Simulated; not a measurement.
# CsMg2: one candidate structure, part 2 of 2

Aim: relax CsMg2 from this start, Li2Pt type (P6/mmm, No. 191), and see where it ends.

DFT PBE, scalar-relativistic, plane waves, PAW. Earlier steps stand in the parts before.

### Step 4. Relaxing cell and atoms

Input file input.yaml:

```yaml
crystal:
  lattice:
    - [6.1099544241, 0.0, 0.0]
    - [-3.0549772121, 5.2913757473, 0.0]
    - [0.0, 0.0, 3.6496530797]
  atoms:
    - { symbol: Cs, position: [0.0, 0.0, 0.0] }
    - { symbol: Mg, position: [0.3333333333, 0.6666666667, 0.5] }
    - { symbol: Mg, position: [0.6666666667, 0.3333333333, 0.5] }
basis:
  ecutwfc: 420
kpoints:
  mp_grid: { grid: [12, 12, 12] }
hamiltonian:
  xc: pbe
scf:
  occupations: { method: gaussian, width: 0.1 }
output:
  forces: true
  stress: true
  eigenvalues: true
relax:
  adjacent_minimum: "off"
  f_tol: 0.01
  max_steps: 80
  cell: { stress_tol: 0.05 }
```

Launch:

```sh
> dft run input.yaml --threads 1 --pin off --max-ram 2560MiB --backend cpu --events-out ev --progress --plain --runs-dir out
```

Standard output:

```text
Warning: RAYON_NUM_THREADS=1 ignored (pool sized by the plan → 1); use --threads N
Engine: dft, x86_64-unknown-linux-gnu
Pseudopotentials: kind: paw
Pseudopotential: Cs, paw, valence charge 9, recommended cutoff 420 eV (normal), Cs.paw
Pseudopotential: Mg, paw, valence charge 10, recommended cutoff 420 eV (normal), Mg.paw
Functional definition: PBE
  parameter kappa = 0.804
  parameter beta = 0.06672455060314922
  exchange = pbe_x(kappa = kappa, mu = beta*pi^2/3)
  correlation = pbe_c(beta = beta)
Crystal: 3 atoms, lattice volume = 117.994 Å³
Basis set: ecut = 420 eV, 2299 PW (Γ), exchange–correlation on 90×90×50 points (8 copies of the dense FFT grid, shifted against one another)
Bands: 19, of which v1, the nominal top of the filled ones, is band 15 counted from 1 (14 counted from 0)
Symmetry: 24 space group operations
Space group: P6/mmm (ITA 191), of the structure as read, at distance tolerance 4.9e-5 Å
k-points: 133 of 1728
Non-local potential: Cs, projectors of the file, l = 0: 3, l = 1: 2, l = 2: 2, l = 3: 2
Non-local potential: Mg, projectors of the file, l = 0: 3, l = 1: 2, l = 2: 1
PAW form: soft (Blöchl's): semilocal exchange-correlation on the pseudo side does not see the compensation charge
PAW one-centre angular grid: Cs, 194 points (default); XC on 64 Gauss nodes
PAW one-centre angular grid: Mg, 110 points (default); XC on 64 Gauss nodes
Initial density: superposition of atomic densities (neutral atoms: chi_scale 0, normalization atom), corrected by the library's trained network
Initial wavefunctions: pseudopotential atomic-orbital guess
Functional: x = pbe(κ = 0.804, μ = 0.2195149727645171), c = pbe(β = 0.06672455060314922)
SCF iter   1: F=—  HF=-9517.435406 eV  |F-HF|=—  |Δ(HF+E_count)|=         —  Δρ=1.15e-3  dr2=5.33e-3  ethr=1.77e-3  ⟨swp⟩=6.2  Hψ=12635  notcnv=0
preconditioner: auto → Kerker (q_TF=auto, 2.159 Å⁻¹)  [metal: Δε(μ)=0.016 eV  Ē_g=8.085 eV  σ=0.100 eV  W_gap=0.09  n_scr=26 (ndim 8)  ℏωp=11.3 eV  f_vac=0.000  D(μ)=2.20/eV (n_scr^D=8)]
SCF iter   2: F=—  HF=-9517.434660 eV  |F-HF|=—  |Δ(HF+E_count)|=   7.46e-4  Δρ=8.12e-4  dr2=2.94e-3  ethr=1.84e-5  ⟨swp⟩=1.9  Hψ=4079  notcnv=0
SCF iter   3: F=—  HF=-9517.434090 eV  |F-HF|=—  |Δ(HF+E_count)|=   5.70e-4  Δρ=3.20e-4  dr2=4.76e-4  ethr=1.01e-5  ⟨swp⟩=2.0  Hψ=2750  notcnv=0  defer=1
SCF iter   4: F=—  HF=-9517.433937 eV  |F-HF|=—  |Δ(HF+E_count)|=   1.53e-4  Δρ=1.68e-4  dr2=5.43e-5  ethr=1.64e-6  ⟨swp⟩=2.0  Hψ=3063  notcnv=0  defer=1
SCF iter   5: F=—  HF=-9517.433945 eV  |F-HF|=—  |Δ(HF+E_count)|=   8.19e-6  Δρ=4.31e-5  dr2=4.37e-6  ethr=1.87e-7  ⟨swp⟩=2.0  Hψ=3356  notcnv=0  defer=1
SCF iter   6: F=—  HF=-9517.433946 eV  |F-HF|=—  |Δ(HF+E_count)|=   8.54e-7  Δρ=1.59e-5  dr2=5.36e-7  ethr=1.51e-8  ⟨swp⟩=2.0  Hψ=3148  notcnv=0  defer=1
SCF iter   7: F=-9517.433946 eV  HF=-9517.433946 eV  |F-HF|=6.45e-9  |Δ(HF+E_count)|=   1.04e-7  Δρ=5.18e-6  dr2=5.59e-8  ethr=3.45e-10  ⟨swp⟩=6.5  Hψ=11154  notcnv=0
SCF 1 converged in 7 iterations: F = -9517.433946 eV  dr2 = 5.59e-8
relax step   1: F+E_penalty+E_count = -9517.43394596 eV  Δ(F+E_penalty+E_count) = +0.000e0 eV  max|allowed force component| = 2.621e-17 eV/Å  Δτ_max = 0.0000 Å  P = +0.075 GPa  Ω = 117.994 Å³  (7 SCF iters, dr2 threshold 1.00e-7 eV, accepted)
Crystal: 3 atoms, lattice volume = 118.263 Å³
Basis set: ecut = 420 eV, 2287 PW (Γ), exchange–correlation on 90×90×50 points (8 copies of the dense FFT grid, shifted against one another)
Initial density: handed on by an earlier stage of this run
Initial wavefunctions: those handed on with the density
iter 1 solved again at ethr=7.78e-8 eV; its pass at ethr=3.10e-3 eV (dr2=2.26e-5 eV) is discarded
SCF iter   1: F=—  HF=-9517.434750 eV  |F-HF|=—  |Δ(HF+E_count)|=         —  Δρ=7.09e-5  dr2=1.04e-5  ethr=7.78e-8  ⟨swp⟩=3.0  Hψ=15872  notcnv=0
preconditioner: auto → Kerker (q_TF=auto, 2.158 Å⁻¹)  [metal: Δε(μ)=0.015 eV  Ē_g=8.101 eV  σ=0.100 eV  W_gap=0.08  n_scr=26 (ndim 8)  ℏωp=11.3 eV  f_vac=0.000  D(μ)=2.23/eV (n_scr^D=8)]
SCF iter   2: F=—  HF=-9517.434740 eV  |F-HF|=—  |Δ(HF+E_count)|=   9.41e-6  Δρ=4.73e-5  dr2=5.25e-6  ethr=3.60e-8  ⟨swp⟩=1.4  Hψ=2576  notcnv=0
SCF iter   3: F=-9517.434739 eV  HF=-9517.434739 eV  |F-HF|=3.92e-8  |Δ(HF+E_count)|=   9.55e-7  Δρ=9.11e-6  dr2=1.72e-7  ethr=7.75e-10  ⟨swp⟩=5.0  Hψ=12217  notcnv=0
SCF 2 converged in 3 iterations: F = -9517.434739 eV  dr2 = 1.72e-7
relax step   2: F+E_penalty+E_count = -9517.43473923 eV  Δ(F+E_penalty+E_count) = -7.933e-4 eV  max|allowed force component| = 3.392e-17 eV/Å  Δτ_max = 0.0000 Å  P = +0.063 GPa  Ω = 118.263 Å³  energy of the carried Pulay correction = -2.644e-6 eV  (3 SCF iters, dr2 threshold 2.25e-7 eV, accepted)
Crystal: 3 atoms, lattice volume = 119.380 Å³
Basis set: ecut = 420 eV, 2311 PW (Γ), exchange–correlation on 90×90×50 points (8 copies of the dense FFT grid, shifted against one another)
iter 1 solved again at ethr=5.32e-7 eV; its pass at ethr=3.10e-3 eV (dr2=1.54e-4 eV) is discarded
SCF iter   1: F=—  HF=-9517.436389 eV  |F-HF|=—  |Δ(HF+E_count)|=         —  Δρ=2.80e-4  dr2=1.71e-4  ethr=5.32e-7  ⟨swp⟩=2.2  Hψ=17314  notcnv=0
preconditioner: auto → Kerker (q_TF=auto, 2.155 Å⁻¹)  [metal: Δε(μ)=0.027 eV  Ē_g=8.083 eV  σ=0.100 eV  W_gap=0.15  n_scr=26 (ndim 8)  ℏωp=11.3 eV  f_vac=0.000  D(μ)=2.34/eV (n_scr^D=8)]
SCF iter   2: F=—  HF=-9517.436371 eV  |F-HF|=—  |Δ(HF+E_count)|=   1.77e-5  Δρ=1.87e-4  dr2=8.61e-5  ethr=5.32e-7  ⟨swp⟩=1.0  Hψ=2527  notcnv=0
SCF iter   3: F=—  HF=-9517.436319 eV  |F-HF|=—  |Δ(HF+E_count)|=   5.22e-5  Δρ=3.93e-5  dr2=4.25e-6  ethr=2.97e-7  ⟨swp⟩=2.1  Hψ=2875  notcnv=0
SCF iter   4: F=—  HF=-9517.436319 eV  |F-HF|=—  |Δ(HF+E_count)|=   3.89e-7  Δρ=1.14e-5  dr2=1.55e-7  ethr=1.47e-8  ⟨swp⟩=2.4  Hψ=3646  notcnv=0
SCF iter   5: F=-9517.436319 eV  HF=-9517.436319 eV  |F-HF|=2.30e-9  |Δ(HF+E_count)|=   5.71e-8  Δρ=3.23e-6  dr2=1.99e-8  ethr=5.03e-10  ⟨swp⟩=4.8  Hψ=9226  notcnv=0
SCF 3 converged in 5 iterations: F = -9517.436319 eV  dr2 = 1.99e-8
relax step   3: F+E_penalty+E_count = -9517.43631877 eV  Δ(F+E_penalty+E_count) = -1.580e-3 eV  max|allowed force component| = 3.084e-17 eV/Å  Δτ_max = 0.0000 Å  P = +0.017 GPa  Ω = 119.380 Å³  energy of the carried Pulay correction = -1.355e-5 eV  (5 SCF iters, dr2 threshold 1.46e-7 eV, accepted)
Crystal: 3 atoms, lattice volume = 119.622 Å³
iter 1 solved again at ethr=4.39e-8 eV; its pass at ethr=3.10e-3 eV (dr2=1.27e-5 eV) is discarded
SCF iter   1: F=—  HF=-9517.436408 eV  |F-HF|=—  |Δ(HF+E_count)|=         —  Δρ=5.09e-5  dr2=5.55e-6  ethr=4.39e-8  ⟨swp⟩=3.1  Hψ=15783  notcnv=0
preconditioner: auto → Kerker (q_TF=auto, 2.154 Å⁻¹)  [metal: Δε(μ)=0.023 eV  Ē_g=8.079 eV  σ=0.100 eV  W_gap=0.13  n_scr=26 (ndim 8)  ℏωp=11.3 eV  f_vac=0.000  D(μ)=2.37/eV (n_scr^D=8)]
SCF iter   2: F=—  HF=-9517.436367 eV  |F-HF|=—  |Δ(HF+E_count)|=   4.17e-5  Δρ=3.39e-5  dr2=2.82e-6  ethr=1.92e-8  ⟨swp⟩=1.9  Hψ=2646  notcnv=0
SCF iter   3: F=—  HF=-9517.436366 eV  |F-HF|=—  |Δ(HF+E_count)|=   4.43e-7  Δρ=6.83e-6  dr2=1.03e-7  ethr=9.73e-9  ⟨swp⟩=2.0  Hψ=2811  notcnv=0
SCF iter   4: F=—  HF=-9517.436366 eV  |F-HF|=—  |Δ(HF+E_count)|=   6.07e-9  Δρ=2.30e-6  dr2=7.44e-9  ethr=3.55e-10  ⟨swp⟩=2.9  Hψ=4466  notcnv=0
SCF iter   5: F=—  HF=-9517.436366 eV  |F-HF|=—  |Δ(HF+E_count)|=   2.61e-9  Δρ=6.03e-7  dr2=6.80e-10  ethr=2.57e-11  ⟨swp⟩=2.0  Hψ=4156  notcnv=0
SCF iter   6: F=—  HF=-9517.436366 eV  |F-HF|=—  |Δ(HF+E_count)|=  4.73e-11  Δρ=1.77e-7  dr2=5.38e-11  ethr=2.34e-12  ⟨swp⟩=2.0  Hψ=3139  notcnv=0
SCF iter   7: F=-9517.436366 eV  HF=-9517.436366 eV  |F-HF|=5.46e-12  |Δ(HF+E_count)|=  2.73e-11  Δρ=4.67e-8  dr2=4.60e-12  ethr=1.00e-12  ⟨swp⟩=5.8  Hψ=10070  notcnv=0
SCF 4 converged in 7 iterations: F = -9517.436366 eV  dr2 = 4.60e-12
relax step   4: F+E_penalty+E_count = -9517.43636633 eV  Δ(F+E_penalty+E_count) = -4.756e-5 eV  max|allowed force component| = 2.776e-17 eV/Å  Δτ_max = 0.0000 Å  P = +0.006 GPa  Ω = 119.622 Å³  energy of the carried Pulay correction = -1.590e-5 eV  (7 SCF iters, accepted)
Initial wavefunctions: pseudopotential atomic-orbital guess (no wavefunctions were taken with the density)
iter 1 solved again at ethr=1.60e-7 eV; its pass at ethr=3.10e-3 eV (dr2=4.63e-5 eV) is discarded
SCF iter   1: F=—  HF=-9517.436411 eV  |F-HF|=—  |Δ(HF+E_count)|=         —  Δρ=2.90e-5  dr2=2.28e-8  ethr=1.60e-7  ⟨swp⟩=3.1  Hψ=19434  notcnv=0
eigensolver tolerance schedule: the retry pair's looser diagonalisation over-reported the residual by 2024.95 of it (diagonalisation noise at 0.12 of the residual, at the tolerance the schedule requests for it); recorded, not acted on — ethr = c·dr2/N_el stays at c = 1.0e-1
SCF iter   2: F=—  HF=-9517.436379 eV  |F-HF|=—  |Δ(HF+E_count)|=   3.21e-5  Δρ=1.47e-5  dr2=5.85e-9  ethr=7.88e-11  ⟨swp⟩=2.9  Hψ=4844  notcnv=0
SCF iter   3: F=-9517.436383 eV  HF=-9517.436383 eV  |F-HF|=1.84e-9  |Δ(HF+E_count)|=   3.30e-6  Δρ=4.32e-7  dr2=2.47e-11  ethr=1.00e-12  ⟨swp⟩=6.7  Hψ=15768  notcnv=0
SCF 5 converged in 3 iterations: F = -9517.436383 eV  dr2 = 2.47e-11
relax step   5: F+E_penalty+E_count = -9517.43638274 eV  Δ(F+E_penalty+E_count) = -1.641e-5 eV  max|allowed force component| = 1.850e-17 eV/Å  Δτ_max = 0.0000 Å  P = +0.006 GPa  Ω = 119.622 Å³  stress off target by 8.87e-3 GPa  SCF on the basis re-selected at this cell (its energy is not comparable with the rows above)  (3 SCF iters)
basis re-selected at this cell: Δ(F+E_penalty+E_count) = -1.641e-5 eV, ΔP = +0.000 GPa vs the last step (what re-selecting the basis moved, of the pressure what is left beyond the Pulay correction that the steps carried, after the strain that the cell walked since its last selection, with what the two solves' SCF thresholds leave and, on support functions, any second-order correction that the steps lacked; it is no measure of the basis error at this ecutwfc). This SCF's stress stands 8.87e-3 GPa from its target on what of the cell is left free (relax.cell.stress_tol is 5.00e-2 GPa) and its largest allowed force component is 1.85e-17 eV/Å (relax.f_tol is 1.00e-2 eV/Å): within both
SCF converged after 3 iterations
Free energy (F): -9517.436383 eV
Harris-Foulkes:  -9517.436383 eV  (|F-HF|=1.84e-9)
Internal energy: -9517.424539 eV  (E = F + TS)
E sigma→0 (E₀):  -9517.430461 eV
Entropy (-TS):   -0.011844 eV (-3.948 meV/atom)
Fermi energy:    4.587163 eV
--- Per-component energies (eV) ---
  E_band       = -806.135427
  E_kinetic    = 289.922292
  E_local      = -3845.520211  (includes V_loc(G=0)·N_el)
  E_nonlocal   = 223.054463
  E_hartree    = 1401.884402
  E_xc         = -228.968804
  E_vxc        = -196.983250  (∫ρ·V_xc dr)
  E_paw        = -5653.255473  (= ΣΔE_a)
  E_vpaw       = -80.377567  (= ΣTr[D̂ρ^β])
  E_aug_tail   = -0.000007  (compensation charges beyond the density's cutoff)
  E_ewald      = -1704.541202
  E_smearing   = -0.011844  (= −TS)
  E_closure    = 0.000000  (closes the sum)
  Σ components = -9517.436383   (vs F -9517.436383, Δ=0.00e0)
--- Forces (eV/Å), atoms counted from 1 ---
  atom   1  Cs    -0.00000000    -0.00000000     0.00000000
  atom   2  Mg     0.00000000     0.00000000     0.00000000
  atom   3  Mg     0.00000000    -0.00000000    -0.00000000
  max |Σ_I F_I| component: 9.25e-18 eV/Å
--- Stress (GPa, compression-positive) ---
        0.004843      -0.000000       0.000000
       -0.000000       0.004843       0.000000
        0.000000       0.000000       0.008868
  P = ⅓ Tr σ = 0.0062 GPa (0.062 kbar)
--- Band table (eV; the first three rows and the last of 133) ---
  k-point 0: bands = ["-71.9355", "-71.9352", "-38.7002", "-38.6996", "-38.6912", "-38.6912", "-38.6878", "-38.6878", "-18.3535", "-5.2281", "-5.2281", "-4.4508", "0.1053", "4.1934", "4.1934", "4.3447", "6.3328", "7.4835", "7.4835"]
  k-point 1: bands = ["-71.9355", "-71.9352", "-38.7004", "-38.6998", "-38.6912", "-38.6912", "-38.6878", "-38.6878", "-18.3406", "-5.2101", "-5.2101", "-4.5921", "0.1969", "4.2627", "4.2627", "4.4198", "6.5431", "7.3433", "7.3433"]
  k-point 2: bands = ["-71.9355", "-71.9352", "-38.7008", "-38.7002", "-38.6912", "-38.6912", "-38.6877", "-38.6877", "-18.3052", "-5.1604", "-5.1604", "-4.9509", "0.4566", "4.4704", "4.4704", "4.6447", "6.7536", "6.9649", "6.9649"]
  k-point 132: bands = ["-71.9353", "-71.9353", "-38.7022", "-38.7022", "-38.6914", "-38.6893", "-38.6893", "-38.6873", "-18.1524", "-6.1350", "-4.9801", "-4.9801", "2.9603", "2.9603", "4.7903", "4.7903", "5.7961", "6.9536", "7.7230"]
--- Relaxed structure (4 steps of the walk, 4 accepted, 1 SCFs on fresh bases) ---
  F+E_penalty+E_count = -9517.43638274 eV   max|allowed force component| = 1.850e-17 eV/Å   (the final SCF, on the basis selected at the relaxed cell)
  cell:  # Å, volume = 119.6221 Å³
    - [6.085029621806925, 2.874976388271459e-11, -3.998598697434442e-34]
    - [-3.04251481092836, 5.269790235251237, -1.4635887027676503e-34]
    - [-1.9107832284779193e-34, -2.3884790355973993e-34, 3.7304010582242646]
  atoms:
    - { symbol: Cs, position: [3.157792665985726e-34, 1.2284165541616844e-34, -1.7114820567592774e-35] }
    - { symbol: Mg, position: [0.3333333333333333, 0.6666666666666667, 0.5] }
    - { symbol: Mg, position: [0.6666666666666665, 0.33333333333333337, 0.5] }
```

It took 76 s on 1 thread of Intel Xeon Platinum 8488C (Sapphire Rapids), shared host; peak memory 0.59 GiB.

Relaxation path:

| step | energy from step 1 (eV/cell) | largest force component (eV/Å) | pressure (GPa) | volume (Å³) |
| --- | --- | --- | --- | --- |
| 1 | 0.0000 | 0.0000 | 0.08 | 117.99 |
| 2 | -0.0008 | 0.0000 | 0.06 | 118.26 |
| 3 | -0.0024 | 0.0000 | 0.02 | 119.38 |
| 4 | -0.0024 | 0.0000 | 0.01 | 119.62 |
| 5 | -0.0024 | 0.0000 | 0.01 | 119.62 |

Step 1 is the start. Step 5 repeats the geometry before it on a plane-wave basis chosen anew for that cell, so its energy need not be comparable with the rows above.

|  | before | after | change |
| --- | --- | --- | --- |
| a (Å) | 6.110 | 6.085 | -0.4 % |
| b (Å) | 6.110 | 6.085 | -0.4 % |
| c (Å) | 3.650 | 3.730 | +2.2 % |
| volume (Å³/atom) | 39.33 | 39.87 | +1.4 % |
| shortest distance (Å) | 3.528 | 3.513 | -0.4 % |
| space group (0.01 Å) | P6/mmm | P6/mmm | same |

Forces and stress were held to the start's 24 operations: a distortion of lower symmetry was not tested.

### Step 5. Results

This closing draws on all 2 parts. Changes of volume or cell count from the first structure of part 1.

Formation energies count from the elements, computed with the same settings in runs not shown here.

```
                          quantity                                                                       value
                              cell  a = 6.085 Å, b = 6.085 Å, c = 3.730 Å, α = 90.00°, β = 90.00°, γ = 120.00°
                       space group                                                            P6/mmm (No. 191)
                            volume                                                               39.87 Å³/atom
                   gap on the mesh                                                                none (metal)
formation energy from the elements                                                              +0.312 eV/atom
```

The space group stayed P6/mmm, and from the first guess the volume went from 27.89 to 39.87 Å³/atom. The formation energy of +0.31 eV/atom is positive, so the elements lie lower than this structure; another structure of the compound can lie lower.
